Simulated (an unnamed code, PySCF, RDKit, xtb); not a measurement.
# BGeH2O+: a search for the lowest isomer, part 2 of 2

Task: start from the formula BGeH2O+ (charge +1), draw up candidate structures, narrow them down in stages, and characterise the one that lies lowest at 600 K.

xtb, the unnamed code and PySCF; isolated molecules. The steps go on from the part before.

### 12 The ranking

Energies in kcal/mol from c770a; G adds the thermal terms to the CCSD(T)/def2-TZVPP energy. The columns left of the relaxed level are at the tight-binding geometries.

```csv
label,SMILES,spin,GFN2-xTB,HF/STO-3G,r2SCAN-D4/def2-SVP,PBE0-D4/def2-TZVP,HF/def2-TZVPP,MP2/def2-TZVPP,CCSD(T)/def2-TZVPP,G,share at equilibrium,T1
c770a,B[O+]=[Ge],singlet,0.0,0.0,0.0,0.0,0.0,0.0,0.0,0.0,93.7 %,0.017
c034a,[BH+][O][GeH],singlet,5.2,26.9,6.1,8.0,5.7,8.1,7.0,3.2,6.3 %,0.015
c424,[BH]1[OH+][Ge]1,singlet,43.0,52.8,27.7,27.9,35.1,32.5,30.1,31.1,< 0.1 %,0.014
```

Lowest found: c770a, `B[O+]=[Ge]`, a singlet of point group C2v. Bond lengths: B1–O3 1.396 Å, Ge2–O3 1.681 Å, B1–H4 1.188 Å, B1–H5 1.188 Å. Angles: B1–O3–Ge2 180.0°, O3–B1–H4 116.5°, O3–B1–H5 116.5°, H4–B1–H5 127.1°.

```xyz
5

B    -2.0362   -0.5595   -0.9169
Ge   -0.6812   -2.2834    1.2418
O    -1.4215   -1.3418    0.0623
H    -1.9690    0.6174   -0.7731
H    -2.5694   -1.1433   -1.8030
```

### 13 Density, orbitals and dipole (PBE0/def2-TZVPD)

input.yaml reads:

```yaml
crystal:
  periodic: [false, false, false]
  atoms:
    - {symbol: B, position_ang: [-2.036216, -0.559460, -0.916878]}
    - {symbol: Ge, position_ang: [-0.681183, -2.283421, 1.241832]}
    - {symbol: O, position_ang: [-1.421514, -1.341829, 0.062300]}
    - {symbol: H, position_ang: [-1.968969, 0.617438, -0.773084]}
    - {symbol: H, position_ang: [-2.569373, -1.143272, -1.802986]}
basis:
  gaussian:
    orbitals: def2-TZVPD
total_charge: 1
hamiltonian:
  xc: pbe0
output: {forces: true, orbitals: {seedname: orbitals}}
```

The run is started by

```console
$ dft run input.yaml --threads 2 --pin off --max-ram 4350MiB --events-out events.jsonl --progress --plain --runs-dir runs
```

What it wrote, shortened:

```text
Warning: RAYON_NUM_THREADS=2 ignored (pool sized by the plan → 2); use --threads N
Functional definition: PBE0
  name "PBE0"
[...]
877 factors; their error is unknown
[...]
mean field -59257.90246613 eV, -2177.6877491815 hartree, gradient 7.5e-5 eV, S^2 0.000000; 0 other end points of the search recorded, 0 dependent functions left out
[...]
reference -59257.90249685 eV, -2177.6877503103 hartree; 23, 23 occupied and 126, 126 virtual orbitals, 877 factors
Total energy: -59257.90249685 eV, -2177.6877503103 hartree
Atom 0 at    -2.036216    -0.559460    -0.916878 Å, force     0.000457    -0.000388     0.000064 eV/Å
Atom 1 at    -0.681183    -2.283421     1.241832 Å, force     0.006498    -0.008436     0.010304 eV/Å
Atom 2 at    -1.421514    -1.341829     0.062300 Å, force    -0.002786     0.003800    -0.004167 eV/Å
Atom 3 at    -1.968969     0.617438    -0.773084 Å, force    -0.001902     0.003059    -0.002787 eV/Å
Atom 4 at    -2.569373    -1.143272    -1.802986 Å, force    -0.002267     0.001965    -0.003415 eV/Å
Dipole moment:     0.117352    -0.149189     0.187011 e Å
```

Wall time 1.4 s (2 threads of Intel Xeon 6975P-C (Granite Rapids), shared host).

### 14 Frequencies after a tight-binding relaxation (GFN2-xTB)

start.xyz reads:

```xyz
5
c770a
B     -2.036216    -0.559460    -0.916878
Ge    -0.681183    -2.283421     1.241832
O     -1.421514    -1.341829     0.062300
H     -1.968969     0.617438    -0.773084
H     -2.569373    -1.143272    -1.802986
```

The run is started by

```console
$ xtb start.xyz --gfn 2 --ohess tight --chrg 1
```

What it wrote, shortened:

```text
* xtb version 6.7.1
[...]
          :  # basis functions                  20          :
[...]
          :  # electrons                        14          :
[...]
          :  Hamiltonian                  GFN2-xTB          :
[...]
          :  net charge                          1          :
          :  unpaired electrons                  0          :
[...]
   *** convergence criteria satisfied after 26 iterations ***
[...]
   *** GEOMETRY OPTIMIZATION CONVERGED AFTER 6 ITERATIONS ***
[...]
   *** convergence criteria satisfied after 3 iterations ***
[...]
         ::                     SUMMARY                     ::
         :::::::::::::::::::::::::::::::::::::::::::::::::::::
         :: total energy              -7.880658620018 Eh    ::
         :: gradient norm              0.000122617584 Eh/a0 ::
         :: HOMO-LUMO gap              2.113747700309 eV    ::
         ::.................................................::
         :: SCC energy                -7.926383056542 Eh    ::
         :: -> isotropic ES            0.104881355017 Eh    ::
         :: -> anisotropic ES         -0.002573700866 Eh    ::
         :: -> anisotropic XC         -0.001701061155 Eh    ::
         :: -> dispersion             -0.001614280013 Eh    ::
         :: repulsion energy           0.045724436524 Eh    ::
         :: add. restraining           0.000000000000 Eh    ::
         :: total charge               1.000000000000 e     ::
         :::::::::::::::::::::::::::::::::::::::::::::::::::::
[...]
         7        2.0000           -0.6300113             -17.1435 (HOMO)
         8                         -0.5523325             -15.0297 (LUMO)
[...]
     #   Z          covCN         q      C6AA      α(0)
     1   5 B        2.675     0.318    16.895     6.910
     2  32 Ge       0.795     0.691   267.352    34.984
     3   8 O        1.571    -0.144    16.543     5.488
     4   1 H        0.939     0.067     2.111     2.272
     5   1 H        0.939     0.067     2.111     2.272
[...]
          | TOTAL ENERGY               -7.880658620018 Eh   |
          | TOTAL ENTHALPY             -7.852207862959 Eh   |
          | TOTAL FREE ENERGY          -7.883202948341 Eh   |
          | GRADIENT NORM               0.000122612488 Eh/α |
[...]
```

### 15 Electronic excitations (TD-PBE0/def2-SVPD)

An in-house driver calls PySCF's response routines at TD-PBE0/def2-SVPD; it has no typed input.

What it wrote:

```text
coarse grid: 22720 points
cycle   1  E = -2177.1944418116  dE = -1.652e-01  |g| = 7.462e-01  |ddm| = 2.685e+00
cycle   2  E = -2176.3638272633  dE =  8.306e-01  |g| = 2.078e+00  |ddm| = 2.748e+00
cycle   3  E = -2177.3048425250  dE = -9.410e-01  |g| = 1.849e-01  |ddm| = 1.778e+00
cycle   4  E = -2177.3100759159  dE = -5.233e-03  |g| = 8.369e-02  |ddm| = 3.235e-01
cycle   5  E = -2177.3109990244  dE = -9.231e-04  |g| = 1.171e-02  |ddm| = 7.492e-02
cycle   6  E = -2177.3110446804  dE = -4.566e-05  |g| = 2.743e-03  |ddm| = 2.368e-02
cycle   7  E = -2177.3110464006  dE = -1.720e-06  |g| = 2.684e-04  |ddm| = 4.088e-03
final grid: 46200 points
cycle   8  E = -2177.3110464761  dE = -2.208e-08  |g| = 1.813e-04  |ddm| = 1.171e-03
cycle   9  E = -2177.3110464789  dE = -2.821e-09  |g| = 1.482e-04  |ddm| = 5.327e-04
cycle  10  E = -2177.3110464845  dE = -5.593e-09  |g| = 6.261e-05  |ddm| = 2.674e-04
cycle  11  E = -2177.3110464853  dE = -7.567e-10  |g| = 8.887e-06  |ddm| = 5.876e-05
converged SCF energy = -2177.3110464853

Static polarisability (au): isotropic 39.523, principal 29.061 31.830 57.678

Singlet excitations
state   eV       nm        f      main configurations
  1   3.7395    331.6   0.00000   H->L 0.99
  2   4.5723    271.2   0.11007   H->L+1 0.96
  3   6.4151    193.3   0.08231   H-1->L 0.97
  4   6.4354    192.7   0.00000   H->L+2 0.96
  5   6.7479    183.7   0.03781   H-1->L+1 0.97
  6   7.0273    176.4   0.00000   H-2->L+1 0.97
  7   7.2349    171.4   0.08545   H-2->L 0.73, H-4->L+1 0.23
  8   7.3581    168.5   0.00000   H-4->L 0.95

Triplet excitations (Tamm-Dancoff, eV): 3.5591 3.6859 4.7681
```

The roots found:

```csv
excited state,energy (eV),strength
1,3.740,0.0000
2,4.572,0.1101
3,6.415,0.0823
4,6.435,0.0000
5,6.748,0.0378
6,7.027,0.0000
7,7.235,0.0854
8,7.358,0.0000
```

### 16 NMR shieldings (GIAO PBE0/pcSseg-1)

An in-house driver calls PySCF's response routines at GIAO PBE0/pcSseg-1; it has no typed input.

What it wrote:

```text
coarse grid: 22720 points
cycle   1  E = -2177.2635079576  dE = -2.102e-01  |g| = 1.101e+00  |ddm| = 2.023e+00
cycle   2  E = -2176.2298097812  dE =  1.034e+00  |g| = 2.431e+00  |ddm| = 2.039e+00
cycle   3  E = -2177.3695866401  dE = -1.140e+00  |g| = 4.784e-01  |ddm| = 1.513e+00
cycle   4  E = -2177.4120998410  dE = -4.251e-02  |g| = 1.101e-01  |ddm| = 3.262e-01
cycle   5  E = -2177.4133241196  dE = -1.224e-03  |g| = 2.662e-02  |ddm| = 8.833e-02
cycle   6  E = -2177.4135332127  dE = -2.091e-04  |g| = 6.395e-03  |ddm| = 2.627e-02
cycle   7  E = -2177.4135417426  dE = -8.530e-06  |g| = 6.132e-04  |ddm| = 3.950e-03
final grid: 46200 points
cycle   8  E = -2177.4135516179  dE =  1.211e-07  |g| = 1.053e-03  |ddm| = 9.648e-04
cycle   9  E = -2177.4135508729  dE =  7.450e-07  |g| = 2.228e-03  |ddm| = 1.719e-03
cycle  10  E = -2177.4135518291  dE = -9.562e-07  |g| = 1.227e-04  |ddm| = 1.181e-03
cycle  11  E = -2177.4135518304  dE = -1.352e-09  |g| = 1.156e-05  |ddm| = 5.020e-05
cycle  12  E = -2177.4135518305  dE = -4.593e-11  |g| = 2.772e-06  |ddm| = 1.203e-05
converged SCF energy = -2177.4135518305

GIAO shielding tensors (ppm)
atom      isotropic    diamagn.    paramagn.     s11        s22        s33       span
  0 B       36.876     194.808    -157.932    -51.330     74.609     87.350    138.680
  1 Ge    1522.732    2752.906   -1230.175   1006.903   1225.394   2335.898   1328.995
  2 O      -14.283     400.640    -414.923   -221.027   -159.126    337.304    558.331
  3 H       25.617      28.821      -3.204     24.951     25.346     26.555      1.604
  4 H       25.618      26.750      -1.133     24.951     25.347     26.554      1.603
```

Isotropic shieldings, averaged over atoms that the bond graph makes equivalent (absolute, not shifts):

```csv
atoms,shielding (ppm)
B1,36.9
Ge2,1522.7
O3,-14.3
"H4, H5",25.62
```

### 17 One electron fewer at the same geometry (PBE0/def2-TZVPD)

Changes to input.yaml since step 13:

```diff
@@ -9,7 +9,5 @@
 basis:
-  gaussian:
-    orbitals: def2-TZVPD
-total_charge: 1
-hamiltonian:
-  xc: pbe0
-output: {forces: true, orbitals: {seedname: orbitals}}
+  gaussian: {orbitals: def2-TZVPD}
+total_charge: 2
+magnetization: {spin_polarized: true, initial_magnetization: 1}
+hamiltonian: {xc: {name: PBE0}}
```

The run is started by

```console
$ dft run input.yaml --threads 2 --pin off --max-ram 4350MiB --events-out events.jsonl --progress --plain --runs-dir runs
```

What it wrote:

```text
Warning: RAYON_NUM_THREADS=2 ignored (pool sized by the plan → 2); use --threads N
Functional definition: PBE0
  name "PBE0"
  parameter a = 0.25
  parameter kappa = 0.804
  parameter beta = 0.06672455060314922
  exchange = (1 - a)*pbe_x(kappa = kappa, mu = beta*pi^2/3) + a*exact_x
  correlation = pbe_c(beta = beta)
877 factors; their error is unknown
mean field evaluation 1: about -59204.1760 eV, gradient 9.6e1 eV
mean field evaluation 2: about -58980.7282 eV, gradient 1.7e2 eV
mean field evaluation 4: about -59235.6628 eV, gradient 3.0e1 eV
mean field evaluation 8: about -59241.1481 eV, gradient 4.2e-1 eV
mean field evaluation 16: about -59241.3825 eV, gradient 9.1e-4 eV
mean field -59241.38253120 eV, -2177.0806527702 hartree, gradient 3.1e-5 eV, S^2 0.756988; 0 other end points of the search recorded, 0 dependent functions left out
reference -59241.38256069 eV, -2177.0806538541 hartree; 23, 22 occupied and 126, 127 virtual orbitals, 877 factors
Total energy: -59241.38256069 eV, -2177.0806538541 hartree
```

Wall time 2 s (2 threads of Intel Xeon 6975P-C (Granite Rapids), shared host).

Difference from the parent: 16.52 eV.

### 18 One electron more at the same geometry (PBE0/def2-TZVPD)

Changes to input.yaml since step 17:

```diff
@@ -9,5 +9,10 @@
 basis:
-  gaussian: {orbitals: def2-TZVPD}
-total_charge: 2
-magnetization: {spin_polarized: true, initial_magnetization: 1}
-hamiltonian: {xc: {name: PBE0}}
+  gaussian:
+    orbitals: def2-TZVPD
+magnetization:
+  spin_polarized: true
+  initial_magnetization: 1
+hamiltonian:
+  xc: {name: PBE0}
+scf:
+  lower_state_search: "off"
```

The run is started by

```console
$ dft run input.yaml --threads 2 --pin off --max-ram 4350MiB --events-out events.jsonl --progress --plain --runs-dir runs
```

What it wrote, shortened:

```text
Warning: RAYON_NUM_THREADS=2 ignored (pool sized by the plan → 2); use --threads N
Functional definition: PBE0
  name "PBE0"
[...]
877 factors; their error is unknown
[...]
mean field -59264.71825353 eV, -2177.9382247484 hartree, gradient 7.8e-6 eV, S^2 0.755304; 0 other end points of the search recorded, 0 dependent functions left out
reference -59264.71828521 eV, -2177.9382259126 hartree; 24, 23 occupied and 125, 126 virtual orbitals, 877 factors
Total energy: -59264.71828521 eV, -2177.9382259126 hartree
Checks for a lower state left out: stability, starts, cluster_reference, orbital_swaps, neighbouring_geometries, increment
```

Wall time 1.3 s (2 threads of Intel Xeon 6975P-C (Granite Rapids), shared host).

Parent less the species with the added electron: 6.82 eV.

### 19 The triplet at the same geometry (PBE0/def2-TZVPD)

input.yaml reads:

```yaml
crystal:
  periodic: [false, false, false]
  atoms:
    - symbol: B
      position_ang: [-2.036216, -0.559460, -0.916878]
    - symbol: Ge
      position_ang: [-0.681183, -2.283421, 1.241832]
    - symbol: O
      position_ang: [-1.421514, -1.341829, 0.062300]
    - symbol: H
      position_ang: [-1.968969, 0.617438, -0.773084]
    - symbol: H
      position_ang: [-2.569373, -1.143272, -1.802986]
basis:
  gaussian: {orbitals: def2-TZVPD}
total_charge: 1
magnetization: {spin_polarized: true, initial_magnetization: 2}
hamiltonian: {xc: {name: PBE0}}
```

The run is started by

```console
$ dft run input.yaml --threads 2 --pin off --max-ram 4350MiB --events-out events.jsonl --progress --plain --runs-dir runs
```

What it wrote:

```text
Warning: RAYON_NUM_THREADS=2 ignored (pool sized by the plan → 2); use --threads N
Functional definition: PBE0
  name "PBE0"
  parameter a = 0.25
  parameter kappa = 0.804
  parameter beta = 0.06672455060314922
  exchange = (1 - a)*pbe_x(kappa = kappa, mu = beta*pi^2/3) + a*exact_x
  correlation = pbe_c(beta = beta)
877 factors; their error is unknown
mean field evaluation 1: about -59220.6869 eV, gradient 7.7e1 eV
mean field evaluation 2: about -58938.4140 eV, gradient 2.0e2 eV
mean field evaluation 4: about -59250.1656 eV, gradient 2.9e1 eV
mean field evaluation 8: about -59253.5954 eV, gradient 2.7e-1 eV
mean field evaluation 16: about -59253.8311 eV, gradient 8.4e-4 eV
mean field evaluation 32: about -59253.7498 eV, gradient 5.9e-1 eV
mean field -59253.83109107 eV, -2177.5381289076 hartree, gradient 1.3e-5 eV, S^2 2.010913; 6 other end points of the search recorded, 0 dependent functions left out
reference -59253.83112190 eV, -2177.5381300406 hartree; 24, 22 occupied and 125, 127 virtual orbitals, 877 factors
Total energy: -59253.83112190 eV, -2177.5381300406 hartree
```

Run time: 6.3 s. Hardware: 2 threads of Intel Xeon 6975P-C (Granite Rapids), shared host; peak memory 0.55 GiB.

It lies 4.07 eV above the singlet.

### 20 Stability of the closed-shell solution (PBE0/def2-SVP)

calc.py reads:

```python
from pyscf import gto, dft

mol = gto.M(
    atom=[
    ('B', (-2.036216, -0.559460, -0.916878)),
    ('Ge', (-0.681183, -2.283421, 1.241832)),
    ('O', (-1.421514, -1.341829, 0.062300)),
    ('H', (-1.968969, 0.617438, -0.773084)),
    ('H', (-2.569373, -1.143272, -1.802986)),
],
    max_memory=3100,
    verbose=3,
    basis='def2-svp',
    charge=1,
)

calc0 = dft.RKS(mol)
calc0.xc = 'pbe0'
calc0 = calc0.density_fit(auxbasis='def2-universal-jkfit')
calc0.max_cycle = 100
calc0.grids.level = 3
calc0.kernel()
if not calc0.converged:
    calc0 = calc0.newton().run(calc0.mo_coeff, calc0.mo_occ)

e_tot = calc0.e_tot
print('Final energy', e_tot)
mo_i, mo_e, stable_i, stable_e = calc0.stability(internal=True, external=True, return_status=True)
print('stable: internal', stable_i, 'external', stable_e)
```

The run is started by

```console
$ OMP_NUM_THREADS=2 python calc.py
```

What it wrote:

```text
converged SCF energy = -2177.30575060003
Final energy -2177.305750600034
<class 'pyscf.df.df_jk.DFRKS'> wavefunction is stable in the internal stability analysis
<class 'pyscf.df.df_jk.DFRKS'> wavefunction is stable in the real -> complex stability analysis
<class 'pyscf.df.df_jk.DFRKS'> wavefunction is stable in the RHF/RKS -> UHF/UKS stability analysis
stable: internal True external True
```

### 21 Outcome

This closing draws on all 2 parts.

| quantity | value |
| --- | --- |
| lowest structure found | B[O+]=[Ge], singlet, C2v |
| next finalist | [BH+][O][GeH], singlet, 3.2 kcal/mol higher in G |
| share at equilibrium, among the finalists | 93.7 % |
| funnel | 33 starts, 16 minima at GFN2-xTB, 8 screening runs, 1 rescued, 3 relaxed, 3 ranked |
| harmonic wavenumbers, lowest and highest (PBE0-D4/def2-TZVP) | 140 and 2768 cm⁻¹ |
| rotational constants, same geometry | 7.398, 0.1307, 0.1284 cm⁻¹ |
| HOMO energy (PBE0/def2-TZVPD) | -14.02 eV |
| LUMO energy (PBE0/def2-TZVPD) | -8.94 eV |
| HOMO–LUMO gap (PBE0/def2-TZVPD) | 5.09 eV |
| lowest excitation (TD-PBE0/def2-SVPD) | 3.74 eV (f = 0.000) |
| strongest of the states computed, same level | 4.57 eV (f = 0.110) |
| lowest triplet excitation, same level, Tamm-Dancoff | 3.56 eV |
| vertical ionisation energy | 16.52 eV |
| vertical recombination energy (electron added) | 6.82 eV |
| vertical triplet less singlet | +4.07 eV |

What this shows: The search ends on `B[O+]=[Ge]`. The margin, 3.2 kcal/mol, is modest. GFN2-xTB, HF/STO-3G, r2SCAN-D4/def2-SVP, PBE0-D4/def2-TZVP, HF/def2-TZVPP and MP2/def2-TZVPP already put its bonding pattern lowest among the structures in one piece. Lowest found is not proven lowest: the search is finite, and each finalist counts with one conformer.
